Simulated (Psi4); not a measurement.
# triplet [SiF3]−: levels of theory compared

Aim: a comparison of 3 runs (U-wB97X/aug-cc-pVDZ, UBHLYP/aug-cc-pVDZ, UM06-2X/aug-cc-pVDZ) of triplet [SiF3]−. 

The results are computed with Psi4 1.11.

### 1 Starting point

[SiF3]−: 4 atoms, total charge -1, spin state triplet. As SMILES of the parent species, `F[Si-](F)F`. Geometry: relaxed at GFN2-xTB. That shape belongs to the parent species and isn't relaxed for this state.

Bond lengths: Si1–F2 1.693 Å, Si1–F3 1.696 Å, Si1–F4 1.697 Å. Angles: F2–Si1–F3 93.7°, F2–Si1–F4 93.6°, F3–Si1–F4 93.7°.

### 2 Energy and forces at U-wB97X/aug-cc-pVDZ (run 1)

Input file f3si.json:

```json
{
 "schema_name": "qcschema_input",
 "schema_version": 1,
 "molecule": {
  "schema_name": "qcschema_molecule",
  "schema_version": 2,
  "symbols": ["Si", "F", "F", "F"],
  "geometry": [-0.00844708, 0.01090372, 1.29455688, 2.69911472, -0.05850592, -0.40997608, -1.29882766, 2.36263009, -0.4588444, -1.39183998, -2.31502789, -0.4257553],
  "molecular_charge": -1,
  "molecular_multiplicity": 3,
  "fix_symmetry": "c1"
 },
 "driver": "gradient",
 "model": {
  "method": "wb97x",
  "basis": "aug-cc-pVDZ"
 },
 "keywords": {
  "reference": "uks",
  "puream": true,
  "e_convergence": 1e-09,
  "d_convergence": 1e-08,
  "scf_type": "pk",
  "dft_radial_points": 99,
  "dft_spherical_points": 590,
  "maxiter": 200,
  "scf_properties": ["QUADRUPOLE", "MAYER_INDICES", "LOWDIN_CHARGES"]
 }
}
```

Run with:

```
$ psi4 --qcschema f3si.json -n 1 --memory 1600MB
```

stdout:

```text
[...]
  Running in c1 symmetry.
[...]
  Nuclear repulsion =  169.961164019068690
[...]
  Multiplicity = 3
[...]
  Nalpha       = 22
  Nbeta        = 20
[...]
    Number of basis functions: 96
[...]
   @UKS iter   1:  -588.87086951381912   -7.61246e-01   7.16571e-03 ADIIS/DIIS
[...]
   @UKS iter  55:  -589.05247490078546   -9.20863e-12   1.23057e-09 DIIS
[...]
   @S^2 Observed:                2.001990519E+00
[...]
  @UKS Final Energy:  -589.05247490078546
   => Energetics <=
    Nuclear Repulsion Energy =            169.9611640190686899
    One-Electron Energy =               -1165.5398568568080009
    Two-Electron Energy =                 445.2680688515886800
    DFT Exchange-Correlation Energy =     -38.7418509146349095
    Empirical Dispersion Energy =           0.0000000000000000
    VV10 Nonlocal Energy =                  0.0000000000000000
    Total Energy =                       -589.0524749007855689
[...]
  -Total Gradient:
     Atom            X                  Y                   Z
    ------   -----------------  -----------------  -----------------
       1       -0.013317602863    -0.013419402419     0.034297939902
       2       -0.003539511020     0.008089736321    -0.017102337708
       3        0.011529766966     0.002369540165    -0.013869166485
       4        0.005369756580     0.003006213245    -0.003606164838
[...]
```

The result, in JSON:

```text
{
 "driver": "gradient",
 "model": {
  "method": "wb97x",
  "basis": "aug-cc-pVDZ"
 },
 "success": true,
 "return_result": [-0.013317602862932466, -0.013419402419292226, 0.034297939902147107, -0.003539511019988645, 0.008089736320640965, -0.01710233770815732, 0.011529766966102278, 0.002369540164976272, -0.013869166485223232, 0.005369756579897633, 0.0030062132453095858, -0.0036061648381391573],
 "properties": {
  "calcinfo_nbasis": 96,
  "calcinfo_nmo": 96,
  "calcinfo_nalpha": 22,
  "calcinfo_nbeta": 20,
  "calcinfo_natom": 4,
  "nuclear_repulsion_energy": 169.9611640190687,
  "return_energy": -589.0524749007855,
  "return_gradient": [-0.013317602862932466, -0.013419402419292226, 0.034297939902147107, -0.003539511019988645, 0.008089736320640965, -0.01710233770815732, 0.011529766966102278, 0.002369540164976272, -0.013869166485223232, 0.005369756579897633, 0.0030062132453095858, -0.0036061648381391573],
  "scf_one_electron_energy": -1165.539856856808,
  "scf_two_electron_energy": 445.2680688515887,
  "scf_xc_energy": -38.74185091463491,
  "scf_dipole_moment": [-0.22984465526603448, -0.28861071953820394, -0.47723098915424744],
  "scf_total_energy": -589.0524749007855,
  "scf_total_gradient": [-0.013317602862932466, -0.013419402419292226, 0.034297939902147107, -0.003539511019988645, 0.008089736320640965, -0.01710233770815732, 0.011529766966102278, 0.002369540164976272, -0.013869166485223232, 0.005369756579897633, 0.0030062132453095858, -0.0036061648381391573],
  "scf_iterations": 55
 }
}
```

It took 2.2 min on 1 thread of Intel Xeon Platinum 8259CL at 2.50GHz (Skylake/Cascade Lake), shared host; peak memory 0.82 GiB.

### 3 The energy at UBHLYP/aug-cc-pVDZ (run 2)

Input file f3si.xyz:

```xyz
4
F3Si
Si    -0.004470     0.005770     0.685050
F      1.428310    -0.030960    -0.216950
F     -0.687310     1.250250    -0.242810
F     -0.736530    -1.225060    -0.225300
```

Input file calc.py:

```python
import psi4

psi4.set_memory('1600 MB')
psi4.set_num_threads(1)
psi4.set_output_file('psi4.out', False)

with open('f3si.xyz') as f:
    atoms = ''.join(f.readlines()[2:])
geom = psi4.geometry('-1 3\n' + atoms + 'symmetry c1\nno_reorient\nno_com')

options = {'basis': 'aug-cc-pVDZ', 'reference': 'uks', 'puream': True, 'e_convergence': 1e-09, 'd_convergence': 1e-08, 'scf_type': 'pk', 'dft_radial_points': 99, 'dft_spherical_points': 590, 'maxiter': 200}
psi4.set_options(options)

e = psi4.energy("bhhlyp")
print('E =', round(e, 9))
```

Run with:

```
$ python calc.py
```

psi4.out:

```text
[...]
  Running in c1 symmetry.
[...]
  Nuclear repulsion =  169.961163950126291
[...]
  Multiplicity = 3
[...]
  Nalpha       = 22
  Nbeta        = 20
[...]
    Number of basis functions: 96
[...]
   @UKS iter   1:  -588.84536141595504   -7.20170e-01   7.02420e-03 ADIIS/DIIS
[...]
   @UKS iter  38:  -589.02369023091069   -3.18323e-12   1.13202e-09 DIIS
[...]
   @S^2 Observed:                2.002593784E+00
[...]
  @UKS Final Energy:  -589.02369023091069
   => Energetics <=
    Nuclear Repulsion Energy =            169.9611639501262914
    One-Electron Energy =               -1165.4826834495752337
    Two-Electron Energy =                 433.5466527506868601
    DFT Exchange-Correlation Energy =     -27.0488234821487161
    Empirical Dispersion Energy =           0.0000000000000000
    VV10 Nonlocal Energy =                  0.0000000000000000
    Total Energy =                       -589.0236902309106881
[...]
 Multipole Moments:
 ------------------------------------------------------------------------------------
     Multipole            Electronic (a.u.)      Nuclear  (a.u.)        Total (a.u.)
 ------------------------------------------------------------------------------------
 L = 1.  Multiply by 2.5417464519 to convert [e a0] to [Debye]
 Dipole X            :         -0.0921465           -0.0422354           -0.1343819
 Dipole Y            :         -0.2284510            0.0545186           -0.1739324
 Dipole Z            :         -6.9658372            6.4726143           -0.4932228
 Magnitude           :                                                    0.5399812
[...]
```

Standard output:

```text
E = -589.023690231
```

Run time: 59 s. Hardware: 1 thread of Intel Xeon Platinum 8259CL at 2.50GHz (Skylake/Cascade Lake), shared host; peak memory 0.74 GiB.

### 4 A single-point energy at UM06-2X/aug-cc-pVDZ (run 3)

Input file calc.py:

```python
import psi4

psi4.set_memory(1600000000)
psi4.set_num_threads(1)
psi4.core.set_output_file('psi4.out', False)

mol = psi4.geometry("""
-1 3
Si    -0.004470     0.005770     0.685050
F      1.428310    -0.030960    -0.216950
F     -0.687310     1.250250    -0.242810
F     -0.736530    -1.225060    -0.225300
units angstrom
symmetry c1
no_reorient
no_com
""")

options = {'basis': 'aug-cc-pVDZ', 'reference': 'uks', 'puream': True, 'e_convergence': 1e-09, 'd_convergence': 1e-08, 'scf_type': 'pk', 'dft_radial_points': 99, 'dft_spherical_points': 590, 'maxiter': 200}
psi4.set_options(options)

energy_value = psi4.energy("m06-2x", molecule=mol)
print(f'total energy {energy_value:.8f} hartree = {energy_value * 27.211386:.5f} eV')
```

Run with:

```
$ python calc.py
```

psi4.out:

```text
[...]
  Running in c1 symmetry.
[...]
  Nuclear repulsion =  169.961163950126291
[...]
  Multiplicity = 3
[...]
  Nalpha       = 22
  Nbeta        = 20
[...]
    Number of basis functions: 96
[...]
   @UKS iter   1:  -588.85970849211355   -7.27125e-01   6.41941e-03 ADIIS/DIIS
[...]
   @UKS iter  30:  -589.01752688324939   -2.83080e-11   6.14921e-09 DIIS
[...]
   @S^2 Observed:                2.003346082E+00
[...]
  @UKS Final Energy:  -589.01752688324939
   => Energetics <=
    Nuclear Repulsion Energy =            169.9611639501262914
    One-Electron Energy =               -1165.2496382953504508
    Two-Electron Energy =                 431.2658135799318302
    DFT Exchange-Correlation Energy =     -24.9948661179570344
    Empirical Dispersion Energy =           0.0000000000000000
    VV10 Nonlocal Energy =                  0.0000000000000000
    Total Energy =                       -589.0175268832493884
[...]
 Multipole Moments:
 ------------------------------------------------------------------------------------
     Multipole            Electronic (a.u.)      Nuclear  (a.u.)        Total (a.u.)
 ------------------------------------------------------------------------------------
 L = 1.  Multiply by 2.5417464519 to convert [e a0] to [Debye]
 Dipole X            :         -0.0102125           -0.0422354           -0.0524479
 Dipole Y            :         -0.1274623            0.0545186           -0.0729437
 Dipole Z            :         -7.0755721            6.4726143           -0.6029577
 Magnitude           :                                                    0.6096143
[...]
```

The script printed:

```text
total energy -589.01752688 hartree = -16027.98328 eV
```

Run time: 92 s. Hardware: 1 thread of Intel Xeon Platinum 8259CL at 2.50GHz (Skylake/Cascade Lake), shared host; peak memory 0.92 GiB.

### 5 The series

| run | level | task | energy (Eh) | HOMO energy (eV) | ⟨S²⟩ | wall time |
| --- | --- | --- | --- | --- | --- | --- |
| 1 | U-wB97X/aug-cc-pVDZ | gradient | -589.052475 | 0.64 | 2.002 | 2.2 min |
| 2 | UBHLYP/aug-cc-pVDZ | energy | -589.023690 | 1.45 | 2.003 | 59 s |
| 3 | UM06-2X/aug-cc-pVDZ | energy | -589.017527 | 1.39 | 2.003 | 92 s |

### 6 Results

| quantity | value |
| --- | --- |
| run 3: total energy | -589.01753 Eh |
| run 3: HOMO energy (highest over α and β) | 1.39 eV |
| run 3: ⟨S²⟩ | 2.003 |

What this shows: Totals of different functionals can't be ranked against each other. In runs 1, 2, 3 the HOMO lies above zero, so the outermost electron may be held by the basis alone. All runs together took 4.7 min, the longest 2.2 min.
